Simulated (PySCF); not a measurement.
**Ways to converge the SCF of NaHg**

The same problem is solved with other solver options, one edit a run.

Computed with PySCF 2.14.0. Level: method and basis as typed in the scripts.

6 further runs of the same task are left out: 6 that didn't finish.

## Step 1: Starting geometry

NaHg: 2 atoms, charge 0, spin multiplicity 2.

Bond lengths: Na1–Hg2 2.803 Å.

## Step 2: The run that the others are compared with

Input file input.py:

```python
from pyscf import gto, scf, mcscf

mol = gto.M(
    atom='Na 0 0 0; Hg 0 0 2.803',
    basis='def2-svp',
    ecp={'Hg': 'def2-svp'},
    charge=0,
    spin=1,
    verbose=4,
)
mf = scf.ROHF(mol)
mf.kernel()
mc = mcscf.CASSCF(mf, 5, 5)
mc.kernel()
mc.analyze()
mf.dip_moment()
print('orbital energies (hartree):', mf.mo_energy[..., max(0, mol.nelec[1]-3):mol.nelec[0]+3].round(4))
```

Run with:

```
$ OMP_NUM_THREADS=1 python input.py
```

The log of this run is left out.

It gives: E(SCF) = -314.327835 Eh, 10 cycles, E(CAS) − E(SCF) = -0.01957 Eh, μ = 2.00 D (of the SCF density).

The bond length is a typed value, not an optimised one.

## Step 3: Convergence threshold 1e-07 hartree

Run 1 changes convergence threshold: default → 1e-07 hartree.

Edit input.py of step 2 so:

```diff
@@ -11,2 +11,3 @@
 mf = scf.ROHF(mol)
+mf.conv_tol = 1e-07
 mf.kernel()
```

Run with:

```
$ OMP_NUM_THREADS=1 python input.py
```

The program printed:

```text
PySCF version 2.14.0

[INPUT] verbose = 4
[INPUT] num. atoms = 2
[INPUT] num. electrons = 31
[INPUT] charge = 0
[INPUT] spin (= nelec alpha-beta = 2S) = 1
[INPUT] symmetry False subgroup None
[INPUT] Mole.unit = angstrom
[INPUT] Symbol           X                Y                Z      unit          X                Y                Z       unit  Magmom
[INPUT]  1 Na     0.000000000000   0.000000000000   0.000000000000 AA    0.000000000000   0.000000000000   0.000000000000 Bohr   0.0
[INPUT]  2 Hg     0.000000000000   0.000000000000   2.803000000000 AA    0.000000000000   0.000000000000   5.296902327156 Bohr   0.0

nuclear repulsion = 41.5337090268998
number of shells = 19
number of NR pGTOs = 90
number of NR cGTOs = 47
basis = def2-svp
ecp = {'Hg': 'def2-svp'}

******** <class 'pyscf.scf.rohf.ROHF'> ********
method = ROHF
initial guess = minao
damping factor = 0
level_shift factor = 0
DIIS = <class 'pyscf.scf.diis.CDIIS'>
diis_start_cycle = 1
diis_space = 8
diis_damp = 0
SCF conv_tol = 1e-07
SCF conv_tol_grad = None
SCF max_cycles = 50
direct_scf = True
direct_scf_tol = 1e-13
num. doubly occ = 15  num. singly occ = 1
Set gradient conv threshold to 0.000316228
init E= -302.160308556506
  HOMO = -0.408402452646658  LUMO = -0.370106382279434  gap/eV = 1.04209
cycle= 1 E= -313.846554081748  delta_E= -11.7  |g|= 1.38  |ddm|= 11.3
  HOMO = -0.0139652755392703  LUMO = 0.0631261838395567  gap/eV = 2.09777
cycle= 2 E= -314.11544295803  delta_E= -0.269  |g|= 0.995  |ddm|= 3.28
  HOMO = -0.0354846936302096  LUMO = 0.04377410082835  gap/eV = 2.15674
cycle= 3 E= -314.324670165849  delta_E= -0.209  |g|= 0.0579  |ddm|=  1.1
  HOMO = -0.0626851281915037  LUMO = 0.0430464651684455  gap/eV = 2.87710
cycle= 4 E= -314.327260947368  delta_E= -0.00259  |g|= 0.0243  |ddm|= 0.402
  HOMO = -0.0613259455615065  LUMO = 0.0460106952585574  gap/eV = 2.92078
cycle= 5 E= -314.32769204219  delta_E= -0.000431  |g|= 0.0112  |ddm|= 0.106
  HOMO = -0.0602266805846767  LUMO = 0.0481385031057364  gap/eV = 2.94877
cycle= 6 E= -314.327828453805  delta_E= -0.000136  |g|= 0.00265  |ddm|= 0.0999
  HOMO = -0.060313542447588  LUMO = 0.0479306900952802  gap/eV = 2.94548
cycle= 7 E= -314.327835046848  delta_E= -6.59e-06  |g|= 0.000612  |ddm|= 0.0162
  HOMO = -0.0604704610092242  LUMO = 0.0479556723108937  gap/eV = 2.95043
cycle= 8 E= -314.327835294005  delta_E= -2.47e-07  |g|= 7.65e-05  |ddm|= 0.00192
  HOMO = -0.0604709905246921  LUMO = 0.0479729194660978  gap/eV = 2.95091
cycle= 9 E= -314.327835304991  delta_E= -1.1e-08  |g|= 1.8e-05  |ddm|= 0.000438
  HOMO = -0.0604749827054007  LUMO = 0.047975119751397  gap/eV = 2.95108
Extra cycle  E= -314.32783530557  delta_E= -5.79e-10  |g|= 8.09e-06  |ddm|= 9.25e-05
converged SCF energy = -314.32783530557

******** <class 'pyscf.mcscf.mc1step.CASSCF'> ********
CAS (3e+2e, 5o), ncore = 13, nvir = 29
max_cycle_macro = 50
max_cycle_micro = 4
conv_tol = 1e-07
conv_tol_grad = None
orbital rotation max_stepsize = 0.02
orbital rotation threshold for CI restart = 0.01
augmented hessian ah_max_cycle = 30
augmented hessian ah_conv_tol = 1e-12
augmented hessian ah_linear dependence = 1e-14
augmented hessian ah_level shift = 1e-08
augmented hessian ah_start_tol = 2.5
augmented hessian ah_start_cycle = 3
augmented hessian ah_grad_trust_region = 3
kf_trust_region = 3
kf_interval = 4
ci_response_space = 4
ci_grad_trust_region = 3
with_dep4 0
natorb = False
canonicalization = True
sorting_mo_energy = False
ao2mo_level = 2
internal_rotation = False
******** <class 'pyscf.fci.direct_spin1.FCISolver'> ********
max. cycles = 50
conv_tol = 1e-08
davidson only = False
linear dependence = 1e-12
level shift = 0.001
max iter space = 12
nroots = 1
pspace_size = 400
spin = None
CASCI E = -314.332667724299  S^2 = 0.7500000
Set conv_tol_grad to 0.000316228
macro iter   1 ( 21 JK    4 micro), CASSCF E = -314.345050222234  dE = -1.23824979e-02  S^2 = 0.7500000
               |grad[o]|=0.00977  |grad[c]|=0.0215  |ddm|=0.0288  |maxRot[o]|=0.305
macro iter   2 ( 18 JK    4 micro), CASSCF E = -314.346923654838  dE = -1.87343260e-03  S^2 = 0.7500000
               |grad[o]|=0.0109  |grad[c]|=0.0225  |ddm|=0.0172  |maxRot[o]|=0.247
macro iter   3 ( 20 JK    4 micro), CASSCF E = -314.347359133032  dE = -4.35478194e-04  S^2 = 0.7500000
               |grad[o]|=0.0132  |grad[c]|=0.00458  |ddm|=0.00428  |maxRot[o]|=0.0507
macro iter   4 ( 16 JK    4 micro), CASSCF E = -314.347400211764  dE = -4.10787322e-05  S^2 = 0.7500000
               |grad[o]|=0.00194  |grad[c]|=0.00452  |ddm|=0.00067  |maxRot[o]|=0.0232
macro iter   5 (  6 JK    2 micro), CASSCF E = -314.347404385582  dE = -4.17381813e-06  S^2 = 0.7500000
               |grad[o]|=0.000467  |grad[c]|=0.000468  |ddm|=0.000453  |maxRot[o]|=0.0107
macro iter   6 (  4 JK    1 micro), CASSCF E = -314.347404903077  dE = -5.17494868e-07  S^2 = 0.7500000
               |grad[o]|=0.000129  |grad[c]|=0.000428  |ddm|=0.000168  |maxRot[o]|=0.0033
macro iter   7 (  4 JK    1 micro), CASSCF E = -314.347405094416  dE = -1.91338245e-07  S^2 = 0.7500000
               |grad[o]|=6.33e-05  |grad[c]|=0.000309  |ddm|=0.000126  |maxRot[o]|=0.001
macro iter   8 (  3 JK    1 micro), CASSCF E = -314.347405185928  dE = -9.15121063e-08  S^2 = 0.7500000
               |grad[o]|=4.19e-05  |grad[c]|=0.000231  |ddm|=9.46e-05  |maxRot[o]|=0.000655
1-step CASSCF converged in   8 macro ( 92 JK  21 micro) steps
CASSCF canonicalization
Density matrix diagonal elements [1.99172065 1.97656443 0.99976884 0.01597304 0.01597304]
CASSCF energy = -314.347405185928
CASCI E = -314.347405185928  E(CI) = -5.48776764718053  S^2 = 0.7500000
Natural occ [1.99172065 1.97659674 0.99973654 0.01597304 0.01597304]
Natural orbital (expansion on meta-Lowdin AOs) in CAS space
               #1        #2        #3        #4        #5
0 Na 1s         -0.00000   0.00058   0.00105  -0.00000  -0.00000
0 Na 2s         -0.00000   0.00339   0.00985   0.00000   0.00000
0 Na 3s         -0.00000   0.21283   0.94762   0.00000   0.00000
0 Na 4s         -0.00000   0.01662   0.01209   0.00000   0.00000
0 Na 2px        -0.00000  -0.00000   0.00000   0.00014   0.00075
0 Na 2py        -0.00000  -0.00000  -0.00000   0.00075  -0.00014
0 Na 2pz        -0.00000   0.00186  -0.00229   0.00000   0.00000
0 Na 3px        -0.00000  -0.00000   0.00000   0.04341   0.22788
0 Na 3py        -0.00000  -0.00000  -0.00000   0.23522  -0.04480
0 Na 3pz         0.00000   0.00196  -0.01049  -0.00000  -0.00000
0 Na 3dxy        0.03917   0.00000  -0.00000  -0.00000  -0.00000
0 Na 3dyz       -0.00000  -0.00000   0.00000   0.23778  -0.04530
0 Na 3dz^2       0.00000  -0.02358   0.05521  -0.00000  -0.00000
0 Na 3dxz       -0.00000  -0.00000   0.00000   0.04285   0.22492
0 Na 3dx2-y2     0.01300  -0.00000  -0.00000  -0.00000  -0.00000
1 Hg 5s         -0.00000   0.02822  -0.00692  -0.00000  -0.00000
1 Hg 6s         -0.00000   0.90915  -0.24600   0.00000   0.00000
1 Hg 7s          0.00000   0.00308  -0.13567   0.00000   0.00000
1 Hg 8s         -0.00000   0.03259  -0.04504   0.00000   0.00000
1 Hg 9s         -0.00000  -0.00051   0.01459  -0.00000  -0.00000
1 Hg 10s         0.00000  -0.07234  -0.01294   0.00000   0.00000
1 Hg 5px         0.00000   0.00000  -0.00000   0.03248   0.17048
1 Hg 5py         0.00000   0.00000  -0.00000   0.17048  -0.03248
1 Hg 5pz         0.00000   0.00118   0.07436   0.00000   0.00000
1 Hg 6px         0.00000   0.00000   0.00000   0.15173   0.79648
1 Hg 6py        -0.00000   0.00000   0.00000   0.79173  -0.15083
1 Hg 6pz         0.00000  -0.06481  -0.08482   0.00000   0.00000
1 Hg 7px         0.00000   0.00000   0.00000   0.06951   0.36488
1 Hg 7py         0.00000   0.00000   0.00000   0.35400  -0.06744
1 Hg 7pz         0.00000  -0.09886  -0.05251   0.00000   0.00000
1 Hg 5dxy        0.00000  -0.29806  -0.04063  -0.00000  -0.00000
1 Hg 5dyz        0.00000   0.00000   0.00000   0.00219   0.01152
1 Hg 5dz^2       0.18541  -0.00000  -0.00000   0.00000   0.00000
1 Hg 5dxz        0.83926   0.00000   0.00000   0.00000   0.00000
1 Hg 5dx2-y2     0.00000   0.00000   0.00000   0.01149  -0.00219
1 Hg 6dxy        0.00000  -0.13185  -0.01006  -0.00000   0.00000
1 Hg 6dyz       -0.00000  -0.00000   0.00000   0.00340   0.01786
1 Hg 6dz^2      -0.11079   0.00000  -0.00000  -0.00000  -0.00000
1 Hg 6dxz        0.49728   0.00000  -0.00000  -0.00000  -0.00000
1 Hg 6dx2-y2    -0.00000  -0.00000   0.00000  -0.07848   0.01495
1 Hg 5f-3        0.00047   0.00000  -0.00000  -0.00000  -0.00000
1 Hg 5f-2        0.00000  -0.00000  -0.00000   0.16044  -0.03057
1 Hg 5f-1        0.00000   0.00097  -0.00048   0.00000   0.00000
1 Hg 5f+0        0.00000   0.00000   0.00000  -0.03046  -0.15990
1 Hg 5f+1        0.00005  -0.00000  -0.00000  -0.00000  -0.00000
1 Hg 5f+2        0.00000  -0.00000   0.00000   0.04988  -0.19702
1 Hg 5f+3       -0.00000   0.00000   0.00000  -0.19702  -0.04988
<mo_coeff-mcscf|mo_coeff-hf>  1      1        1.00000000
<mo_coeff-mcscf|mo_coeff-hf>  2      2        0.99999480
<mo_coeff-mcscf|mo_coeff-hf>  3      3        0.99999776
<mo_coeff-mcscf|mo_coeff-hf>  4      4        0.87634163
<mo_coeff-mcscf|mo_coeff-hf>  4      5       -0.48168686
<mo_coeff-mcscf|mo_coeff-hf>  5      4        0.48168686
<mo_coeff-mcscf|mo_coeff-hf>  5      5        0.87634163
<mo_coeff-mcscf|mo_coeff-hf>  6      6        0.99999994
<mo_coeff-mcscf|mo_coeff-hf>  7      7        0.99999523
<mo_coeff-mcscf|mo_coeff-hf>  8      8        0.94823971
<mo_coeff-mcscf|mo_coeff-hf>  9      9        0.94823971
<mo_coeff-mcscf|mo_coeff-hf>  10     12       0.98318022
<mo_coeff-mcscf|mo_coeff-hf>  11     11       0.98318022
<mo_coeff-mcscf|mo_coeff-hf>  12     13       0.99793242
<mo_coeff-mcscf|mo_coeff-hf>  13     10       0.94597922
<mo_coeff-mcscf|mo_coeff-hf>  14     14       0.99791735
<mo_coeff-mcscf|mo_coeff-hf>  15     15       0.94590837
<mo_coeff-mcscf|mo_coeff-hf>  16     16       0.99997558
<mo_coeff-mcscf|mo_coeff-hf>  17     17       0.67404019
<mo_coeff-mcscf|mo_coeff-hf>  17     35      -0.45023152
<mo_coeff-mcscf|mo_coeff-hf>  18     18       0.67404019
<mo_coeff-mcscf|mo_coeff-hf>  18     36       0.45023152
<mo_coeff-mcscf|mo_coeff-hf>  19     19       0.99998776
<mo_coeff-mcscf|mo_coeff-hf>  20     17      -0.51801690
<mo_coeff-mcscf|mo_coeff-hf>  20     20       0.75537548
<mo_coeff-mcscf|mo_coeff-hf>  21     18       0.51801690
<mo_coeff-mcscf|mo_coeff-hf>  21     21       0.75537548
<mo_coeff-mcscf|mo_coeff-hf>  22     22       0.99999570
<mo_coeff-mcscf|mo_coeff-hf>  23     23       0.99996352
<mo_coeff-mcscf|mo_coeff-hf>  24     24       0.99998143
<mo_coeff-mcscf|mo_coeff-hf>  25     26       0.99054658
<mo_coeff-mcscf|mo_coeff-hf>  26     25       0.99054581
<mo_coeff-mcscf|mo_coeff-hf>  27     27       0.90072080
<mo_coeff-mcscf|mo_coeff-hf>  27     28      -0.43030022
<mo_coeff-mcscf|mo_coeff-hf>  28     27       0.43030022
<mo_coeff-mcscf|mo_coeff-hf>  28     28       0.90072080
<mo_coeff-mcscf|mo_coeff-hf>  29     29       0.99999443
<mo_coeff-mcscf|mo_coeff-hf>  30     31       0.99671153
<mo_coeff-mcscf|mo_coeff-hf>  31     30       0.99669689
<mo_coeff-mcscf|mo_coeff-hf>  32     33       0.77350883
<mo_coeff-mcscf|mo_coeff-hf>  33     34       0.77350883
<mo_coeff-mcscf|mo_coeff-hf>  34     32       0.99998393
<mo_coeff-mcscf|mo_coeff-hf>  35     34       0.44272870
<mo_coeff-mcscf|mo_coeff-hf>  35     35      -0.49648143
<mo_coeff-mcscf|mo_coeff-hf>  35     36       0.53253723
<mo_coeff-mcscf|mo_coeff-hf>  36     33       0.44272870
<mo_coeff-mcscf|mo_coeff-hf>  36     35       0.53253723
<mo_coeff-mcscf|mo_coeff-hf>  36     36       0.49648143
<mo_coeff-mcscf|mo_coeff-hf>  37     37       0.99999949
<mo_coeff-mcscf|mo_coeff-hf>  38     40      -0.40932408
<mo_coeff-mcscf|mo_coeff-hf>  38     41       0.66117767
<mo_coeff-mcscf|mo_coeff-hf>  38     44       0.51648151
<mo_coeff-mcscf|mo_coeff-hf>  39     40       0.66117767
<mo_coeff-mcscf|mo_coeff-hf>  39     41       0.40932408
<mo_coeff-mcscf|mo_coeff-hf>  39     43      -0.51648151
<mo_coeff-mcscf|mo_coeff-hf>  40     39       0.97254886
<mo_coeff-mcscf|mo_coeff-hf>  41     38       0.97254886
<mo_coeff-mcscf|mo_coeff-hf>  42     42       0.99999973
<mo_coeff-mcscf|mo_coeff-hf>  43     40       0.41736216
<mo_coeff-mcscf|mo_coeff-hf>  43     41       0.41528487
<mo_coeff-mcscf|mo_coeff-hf>  43     43       0.79458300
<mo_coeff-mcscf|mo_coeff-hf>  44     40       0.41528487
<mo_coeff-mcscf|mo_coeff-hf>  44     41      -0.41736216
<mo_coeff-mcscf|mo_coeff-hf>  44     44       0.79458300
<mo_coeff-mcscf|mo_coeff-hf>  45     45       0.99999991
<mo_coeff-mcscf|mo_coeff-hf>  46     46       1.00000000
<mo_coeff-mcscf|mo_coeff-hf>  47     47       1.00000000
** Largest CI components **
  [alpha occ-orbitals] [beta occ-orbitals]            CI coefficient
  [0 1 2]              [0 1]                           0.991972352520
 ** Mulliken pop on meta-lowdin orthogonal AOs  **
 ** Mulliken pop  **
pop of  0 Na 1s           2.00000
pop of  0 Na 2s           1.99973
pop of  0 Na 3s           1.03570
pop of  0 Na 4s           0.02688
pop of  0 Na 2px          1.99998
pop of  0 Na 2py          1.99998
pop of  0 Na 2pz          1.99991
pop of  0 Na 3px          0.03388
pop of  0 Na 3py          0.01897
pop of  0 Na 3pz          0.01908
pop of  0 Na 3dxy         0.00320
pop of  0 Na 3dyz         0.03842
pop of  0 Na 3dz^2        0.03133
pop of  0 Na 3dxz         0.08227
pop of  0 Na 3dx2-y2      0.00709
pop of  1 Hg 5s           1.78113
pop of  1 Hg 6s           1.89632
pop of  1 Hg 7s           0.02339
pop of  1 Hg 8s           0.04527
pop of  1 Hg 9s           0.00113
pop of  1 Hg 10s          0.18795
pop of  1 Hg 5px          1.65564
pop of  1 Hg 5py          1.65564
pop of  1 Hg 5pz          1.66584
pop of  1 Hg 6px          0.23113
pop of  1 Hg 6py          0.22839
pop of  1 Hg 6pz          0.25893
pop of  1 Hg 7px          0.14371
pop of  1 Hg 7py          0.12178
pop of  1 Hg 7pz          0.19821
pop of  1 Hg 5dxy         1.46987
pop of  1 Hg 5dyz         1.46951
pop of  1 Hg 5dz^2        1.47817
pop of  1 Hg 5dxz         1.47257
pop of  1 Hg 5dx2-y2      1.47897
pop of  1 Hg 6dxy         0.33564
pop of  1 Hg 6dyz         0.39875
pop of  1 Hg 6dz^2        0.51435
pop of  1 Hg 6dxz         0.51634
pop of  1 Hg 6dx2-y2      0.47274
pop of  1 Hg 5f-3         0.00000
pop of  1 Hg 5f-2         0.00043
pop of  1 Hg 5f-1         0.00000
pop of  1 Hg 5f+0         0.00044
pop of  1 Hg 5f+1         0.00000
pop of  1 Hg 5f+2         0.00066
pop of  1 Hg 5f+3         0.00066
 ** Mulliken atomic charges  **
charge of    0Na =     -0.29642
charge of    1Hg =      0.29642
Mulliken spin population analysis on meta-Lowdin AOs:
 ** Mulliken pop on meta-lowdin orthogonal AOs  **
 ** Mulliken pop  **
pop of  0 Na 1s           0.00000
pop of  0 Na 2s           0.00010
pop of  0 Na 3s           0.89916
pop of  0 Na 4s           0.00015
pop of  0 Na 2px         -0.00000
pop of  0 Na 2py         -0.00000
pop of  0 Na 2pz          0.00001
pop of  0 Na 3px          0.00000
pop of  0 Na 3py          0.00000
pop of  0 Na 3pz          0.00011
pop of  0 Na 3dxy         0.00000
pop of  0 Na 3dyz         0.00000
pop of  0 Na 3dz^2        0.00304
pop of  0 Na 3dxz         0.00000
pop of  0 Na 3dx2-y2      0.00000
pop of  1 Hg 5s           0.00005
pop of  1 Hg 6s           0.05912
pop of  1 Hg 7s           0.01840
pop of  1 Hg 8s           0.00202
pop of  1 Hg 9s           0.00021
pop of  1 Hg 10s          0.00018
pop of  1 Hg 5px          0.00000
pop of  1 Hg 5py          0.00000
pop of  1 Hg 5pz          0.00553
pop of  1 Hg 6px          0.00000
pop of  1 Hg 6py          0.00000
pop of  1 Hg 6pz          0.00723
pop of  1 Hg 7px          0.00000
pop of  1 Hg 7py          0.00000
pop of  1 Hg 7pz          0.00279
pop of  1 Hg 5dxy         0.00176
pop of  1 Hg 5dyz        -0.00000
pop of  1 Hg 5dz^2        0.00000
pop of  1 Hg 5dxz         0.00003
pop of  1 Hg 5dx2-y2     -0.00000
pop of  1 Hg 6dxy         0.00011
pop of  1 Hg 6dyz         0.00000
pop of  1 Hg 6dz^2        0.00000
pop of  1 Hg 6dxz         0.00001
pop of  1 Hg 6dx2-y2      0.00000
pop of  1 Hg 5f-3         0.00000
pop of  1 Hg 5f-2         0.00000
pop of  1 Hg 5f-1         0.00000
pop of  1 Hg 5f+0         0.00000
pop of  1 Hg 5f+1         0.00000
pop of  1 Hg 5f+2         0.00000
pop of  1 Hg 5f+3         0.00000
 ** Mulliken atomic charges  **
charge of    0Na =     10.09744
charge of    1Hg =     19.90256
spop of 0 Na 1s         0.00000
spop of 0 Na 2s         0.00010
spop of 0 Na 3s         0.89916
spop of 0 Na 4s         0.00015
spop of 0 Na 2px       -0.00000
spop of 0 Na 2py       -0.00000
spop of 0 Na 2pz        0.00001
spop of 0 Na 3px        0.00000
spop of 0 Na 3py        0.00000
spop of 0 Na 3pz        0.00011
spop of 0 Na 3dxy       0.00000
spop of 0 Na 3dyz       0.00000
spop of 0 Na 3dz^2      0.00304
spop of 0 Na 3dxz       0.00000
spop of 0 Na 3dx2-y2    0.00000
spop of 1 Hg 5s         0.00005
spop of 1 Hg 6s         0.05912
spop of 1 Hg 7s         0.01840
spop of 1 Hg 8s         0.00202
spop of 1 Hg 9s         0.00021
spop of 1 Hg 10s        0.00018
spop of 1 Hg 5px        0.00000
spop of 1 Hg 5py        0.00000
spop of 1 Hg 5pz        0.00553
spop of 1 Hg 6px        0.00000
spop of 1 Hg 6py        0.00000
spop of 1 Hg 6pz        0.00723
spop of 1 Hg 7px        0.00000
spop of 1 Hg 7py        0.00000
spop of 1 Hg 7pz        0.00279
spop of 1 Hg 5dxy       0.00176
spop of 1 Hg 5dyz      -0.00000
spop of 1 Hg 5dz^2      0.00000
spop of 1 Hg 5dxz       0.00003
spop of 1 Hg 5dx2-y2   -0.00000
spop of 1 Hg 6dxy       0.00011
spop of 1 Hg 6dyz       0.00000
spop of 1 Hg 6dz^2      0.00000
spop of 1 Hg 6dxz       0.00001
spop of 1 Hg 6dx2-y2    0.00000
spop of 1 Hg 5f-3       0.00000
spop of 1 Hg 5f-2       0.00000
spop of 1 Hg 5f-1       0.00000
spop of 1 Hg 5f+0       0.00000
spop of 1 Hg 5f+1       0.00000
spop of 1 Hg 5f+2       0.00000
spop of 1 Hg 5f+3       0.00000
Mulliken atomic spins:
spin of  0Na =      0.90256
spin of  1Hg =      0.09744
Dipole moment(X, Y, Z, Debye):  0.00000, -0.00000,  1.99943
orbital energies (hartree): [-0.6281 -0.6281 -0.3603 -0.0605  0.048   0.048   0.0659]
```

Run time: 4.8 s. Hardware: 1 thread of Arm Neoverse N1, shared host.

Result: E(SCF) = -314.327835 Eh (no change), 9 cycles, E(CAS) − E(SCF) = -0.01957 Eh, μ = 2.00 D (of the SCF density).

Natural occupations of the active orbitals: 1.99, 1.98, 1.00, 0.02, 0.02. All lie within 0.1 of a whole number.

(Part 1 of 2 ends here.)
